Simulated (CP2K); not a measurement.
# CH5F3GaN (SMILES C[NH2+][Ga-]([F])([F])[F]): PM6

Aim: the energy difference between two shapes of CH5F3GaN at PM6, from 2 runs. 

Program for the calculation: CP2K 2026.2.

2 further runs of the same task are left out: 2 set aside as unsound or not needed.

## (1) The structure to begin with

The species is CH5F3GaN (11 atoms), meant as a singlet with charge 0. As SMILES, `C[NH2+][Ga-]([F])([F])[F]`. The shape comes from a force field and isn't a relaxed structure.

Bond lengths: C1–N2 1.469 Å, N2–Ga3 1.944 Å, Ga3–F4 1.691 Å, Ga3–F5 1.806 Å, Ga3–F6 1.805 Å, C1–H7 1.060 Å, C1–H8 1.109 Å, C1–H9 1.178 Å, N2–H10 1.061 Å, N2–H11 1.025 Å. Some angles: C1–N2–Ga3 113.3°, N2–Ga3–F4 109.5°, N2–Ga3–F5 108.1°, N2–Ga3–F6 108.7°, F4–Ga3–F5 109.5°, F4–Ga3–F6 111.9°, F5–Ga3–F6 109.0°, C1–N2–H10 106.4°, C1–N2–H11 107.4°, Ga3–N2–H10 110.2°.

## (2) Energy and forces at PM6

Input file job.inp:

```
&FORCE_EVAL
    METHOD QUICKSTEP
    &DFT
        ! Quickstep
        &QS
            METHOD PM6
            EPS_DEFAULT 1.0E-10
            &SE
                &COULOMB
                    CUTOFF [angstrom] 50
                    RC_RANGE [angstrom] 0
                &END
                &EXCHANGE
                    CUTOFF [angstrom] 50
                    RC_RANGE [angstrom] 0
                &END
            &END
        &END
        ! cluster boundary conditions
        &POISSON
            PERIODIC NONE
            POISSON_SOLVER ANALYTIC
        &END
        ! self-consistent field
        &SCF
            SCF_GUESS ATOMIC
            EPS_SCF 1.0E-06
            MAX_SCF 100
            ADDED_MOS 2
            &DIAGONALIZATION
                ALGORITHM STANDARD
            &END
            &MIXING
                METHOD DIRECT_P_MIXING
                ALPHA 0.4
            &END
        &END
        &PRINT
            &MOMENTS
                PERIODIC F
                REFERENCE COM
                MAX_MOMENT 1
            &END
            &MO ON
                ENERGIES T
                OCCUPATION_NUMBERS T
                NDIGITS 6
                &EACH
                    QS_SCF 0
                &END
                ADD_LAST NUMERIC
            &END
            &HIRSHFELD OFF
            &END
        &END
    &END
    ! structure
    &SUBSYS
        ! box in angstrom
        &CELL
            ABC 15.5 16.3 15.7
            PERIODIC NONE
        &END
        &COORD
            UNIT bohr
            C      0.0323143    -2.1941610     1.5985193
            N      1.2366368    -0.6160507    -0.3414735
            Ga    -0.7838584     2.2965842    -1.3046669
            F     -3.5596771     1.3082574    -2.5411147
            F      0.9512881     4.0553523    -3.6594546
            F     -1.2424949     4.2668126     1.4407272
            H      1.1612367    -3.7722713     2.0968401
            H     -1.8311446    -2.7635355     0.8288339
            H     -0.3717091    -0.9339027     3.3892238
            H      2.9912475    -0.0194642     0.4240545
            H      1.5393709    -1.7355245    -1.8927497
        &END
        &TOPOLOGY
            &CENTER_COORDINATES
            &END
        &END
    &END
    &PRINT
        &FORCES ON
        &END
    &END
&END

&GLOBAL
    PROJECT job
    RUN_TYPE ENERGY_FORCE
    PRINT_LEVEL MEDIUM
&END
```

On the command line:

```bash
$ OMP_NUM_THREADS=1 cp2k.psmp job.inp > job.out
```

Log:

```text
CP2K| version string:                                       CP2K version 2026.2
[...]
 GLOBAL| Method name                                                        CP2K
[...]
 GLOBAL| Run type                                                   ENERGY_FORCE
[...]
                             - Atoms:                                         11
[...]
                             - Spherical basis functions:                     29
[...]
 Number of electrons:                                                         38
[...]
     1 P_Mix/Diag. 0.40E+00    0.0     0.71984692       -60.8942916933 -6.09E+01
[...]
    20 DIIS/Diag.  0.77E-07    0.0     0.00000017       -67.8503176833 -2.25E-12
  *** SCF run converged in    20 steps ***
  Core-core repulsion energy [eV]:                           3095.33163436477480
  Core Hamiltonian energy [eV]:                             -3091.78816317729616
  Two-electron integral energy [eV]:                        -3699.68902091146992
  Electronic energy [eV]:                                   -4941.63267363303021
  Total energy [eV]:                                        -1846.30103926825609
  Atomic reference energy [eV]:                              1836.94805676261785
  Heat of formation [kcal/mol]:                              -215.68491753086298
[...]
 SE_DIPOLE| Moment [Debye]         -4.24403444       7.80509582      -2.93193940
 SE_DIPOLE| Derivative [a.u.]       0.00000000       0.00000000       0.00000000
 ENERGY| Total FORCE_EVAL ( QS ) energy [hartree]            -67.850317683251987
 FORCES| Atomic forces [hartree/bohr]
 FORCES|   Atom     x               y               z               |f|
 FORCES|      1 -3.04636703E-02  2.61423693E-02  2.58712791E-02   4.77575310E-02
 FORCES|      2  3.35051238E-02  4.38096783E-03  7.54042730E-04   3.37987393E-02
 FORCES|      3  1.96021106E-02  8.00584152E-02  4.16925288E-03   8.25286330E-02
 FORCES|      4 -3.44949094E-02 -1.67845759E-02 -1.43163906E-02   4.09460597E-02
 FORCES|      5 -9.21413622E-03 -1.71810173E-02  1.89747655E-02   2.72053191E-02
 FORCES|      6  5.81692336E-03 -1.85695779E-02 -1.82395060E-02   2.66710592E-02
 FORCES|      7  7.07514071E-03 -1.77692743E-02  9.26271062E-03   2.12509419E-02
 FORCES|      8 -5.52742318E-03 -1.07397698E-02  9.32649857E-03   1.52603617E-02
 FORCES|      9  3.61481235E-03 -2.14665429E-02 -1.65369278E-02   2.73376903E-02
 FORCES|     10 -9.93453580E-04 -3.46192594E-03 -1.04599717E-02   1.10626800E-02
 FORCES|     11  1.10794819E-02 -4.60906832E-03 -8.80575332E-03   1.48842105E-02
 FORCES| Sum     2.87964097E-16  4.85722573E-17  4.30211422E-16
 FORCES| Total atomic force                                       5.19965819E-16
[...]
```

Run time: 0.26 s. Hardware: 1 thread of Arm Neoverse V1, shared host.

## (3) The distorted shape at the same level

Input file gas.inp:

```
&GLOBAL
   PROJECT gas
   RUN_TYPE ENERGY_FORCE
   PRINT_LEVEL MEDIUM
&END

&FORCE_EVAL
   METHOD QUICKSTEP
   &DFT
      &QS
         METHOD PM6
         EPS_DEFAULT 1.0E-10
         &SE
            &COULOMB
               CUTOFF [angstrom] 50
               RC_RANGE [angstrom] 0
            &END
            &EXCHANGE
               CUTOFF [angstrom] 50
               RC_RANGE [angstrom] 0
            &END
         &END
      &END
      &POISSON
         PERIODIC NONE
         POISSON_SOLVER ANALYTIC
      &END
      &SCF
         SCF_GUESS ATOMIC
         EPS_SCF 1.0E-06
         MAX_SCF 100
         ADDED_MOS 2
         &DIAGONALIZATION
            ALGORITHM STANDARD
         &END
         &MIXING
            METHOD DIRECT_P_MIXING
            ALPHA 0.4
         &END
      &END
      &PRINT
         &MOMENTS
            PERIODIC F
            REFERENCE COM
            MAX_MOMENT 1
         &END
         &MO ON
            ENERGIES T
            OCCUPATION_NUMBERS T
            NDIGITS 6
            &EACH
               QS_SCF 0
            &END
            ADD_LAST NUMERIC
         &END
         &HIRSHFELD OFF
         &END
      &END
   &END
   &SUBSYS
      &CELL
         ABC 15.5 16.3 15.8
         PERIODIC NONE
      &END
      &COORD
         UNIT bohr
         C      0.0036604    -2.1463245     1.6040014
         N      1.2205779    -0.5933872    -0.2802313
         Ga    -0.7966840     2.3291989    -1.3488430
         F     -3.5131180     1.2848739    -2.5685630
         F      0.9684393     4.0574291    -3.6660177
         F     -1.1804779     4.2891681     1.4628786
         H      1.2110669    -3.7861608     2.0861499
         H     -1.8532790    -2.7321301     0.8018410
         H     -0.3504233    -0.9344545     3.4246921
         H      3.0407980     0.0041328     0.4591184
         H      1.5592433    -1.7758701    -1.9182553
      &END
      &TOPOLOGY
         &CENTER_COORDINATES
         &END
      &END
   &END
   &PRINT
      &FORCES ON
      &END
   &END
&END
```

On the command line:

```bash
$ OMP_NUM_THREADS=1 cp2k.psmp gas.inp > gas.out
```

Log:

```text
CP2K| version string:                                       CP2K version 2026.2
[...]
 GLOBAL| Method name                                                        CP2K
[...]
 GLOBAL| Run type                                                   ENERGY_FORCE
[...]
                             - Atoms:                                         11
[...]
                             - Spherical basis functions:                     29
[...]
 Number of electrons:                                                         38
[...]
     1 P_Mix/Diag. 0.40E+00    0.0     0.70745596       -60.9489969940 -6.09E+01
[...]
    19 DIIS/Diag.  0.26E-06    0.0     0.00000025       -67.8479744389 -5.00E-12
  *** SCF run converged in    19 steps ***
  Core-core repulsion energy [eV]:                           3092.34499088986058
  Core Hamiltonian energy [eV]:                             -3091.58242690466386
  Two-electron integral energy [eV]:                        -3693.99968066594965
  Electronic energy [eV]:                                   -4938.58226723763892
  Total energy [eV]:                                        -1846.23727634777811
  Atomic reference energy [eV]:                              1836.94805676261785
  Heat of formation [kcal/mol]:                              -214.21450953677876
[...]
 SE_DIPOLE| Moment [Debye]         -4.17937042       7.81746119      -2.69568840
 SE_DIPOLE| Derivative [a.u.]       0.00000000       0.00000000       0.00000000
 ENERGY| Total FORCE_EVAL ( QS ) energy [hartree]            -67.847974438939204
 FORCES| Atomic forces [hartree/bohr]
 FORCES|   Atom     x               y               z               |f|
 FORCES|      1 -2.03762241E-02 -1.60231876E-03  3.84497363E-02   4.35446915E-02
 FORCES|      2  5.27529864E-02  7.80148573E-03 -3.44696958E-02   6.34972494E-02
 FORCES|      3  3.61481223E-02  7.98713541E-02  2.55735307E-02   9.13242871E-02
 FORCES|      4 -4.79380888E-02 -2.17938931E-02 -2.02458157E-02   5.64174369E-02
 FORCES|      5 -6.79640627E-03 -1.38863335E-02  1.44992607E-02   2.11955173E-02
 FORCES|      6  5.09511404E-03 -2.28070699E-02 -2.64034096E-02   3.52599300E-02
 FORCES|      7 -7.39605060E-03 -2.20274243E-03  5.21660623E-03   9.31486014E-03
 FORCES|      8 -3.11599182E-03 -9.73697669E-03  1.22090649E-02   1.59241761E-02
 FORCES|      9  7.48399967E-04 -2.02335333E-02 -1.61625146E-02   2.59071969E-02
 FORCES|     10 -1.42101105E-02 -6.42337050E-03 -1.20388562E-02   1.97007865E-02
 FORCES|     11  5.08824939E-03  1.10133983E-02  1.33720931E-02   1.80554174E-02
 FORCES| Sum    -5.27355937E-16 -6.73072709E-16 -4.99600361E-16
 FORCES| Total atomic force                                       9.90318977E-16
[...]
```

Run time: 0.26 s. Hardware: 1 thread of Arm Neoverse V1, shared host.

## (4) Outcome

Level: PM6.

```
                                                  quantity            value
                                 first shape: total energy     -67.85032 Eh
                                first shape: dipole moment           9.36 D
                                  first shape: HOMO energy        -12.67 eV
                                  first shape: LUMO energy         -0.99 eV
                                first shape: HOMO–LUMO gap         11.68 eV
    first shape: heat of formation at this unrelaxed shape  -215.7 kcal/mol
                     first shape: largest force on an atom       4.244 eV/Å
                             distorted shape: total energy     -67.84797 Eh
                            distorted shape: dipole moment           9.27 D
                              distorted shape: HOMO energy        -12.64 eV
                              distorted shape: LUMO energy         -0.94 eV
                            distorted shape: HOMO–LUMO gap         11.70 eV
distorted shape: heat of formation at this unrelaxed shape  -214.2 kcal/mol
                 distorted shape: largest force on an atom       4.696 eV/Å
                    energy change with the atoms displaced         0.064 eV
```

What this shows: With the atoms displaced the energy rises by 0.06 eV (1.5 kcal/mol). The first shape isn't relaxed at this level, so the change isn't measured from a minimum. The largest force (first shape) is 4.24 eV/Å: the shape isn't a stationary point for this species at this level.
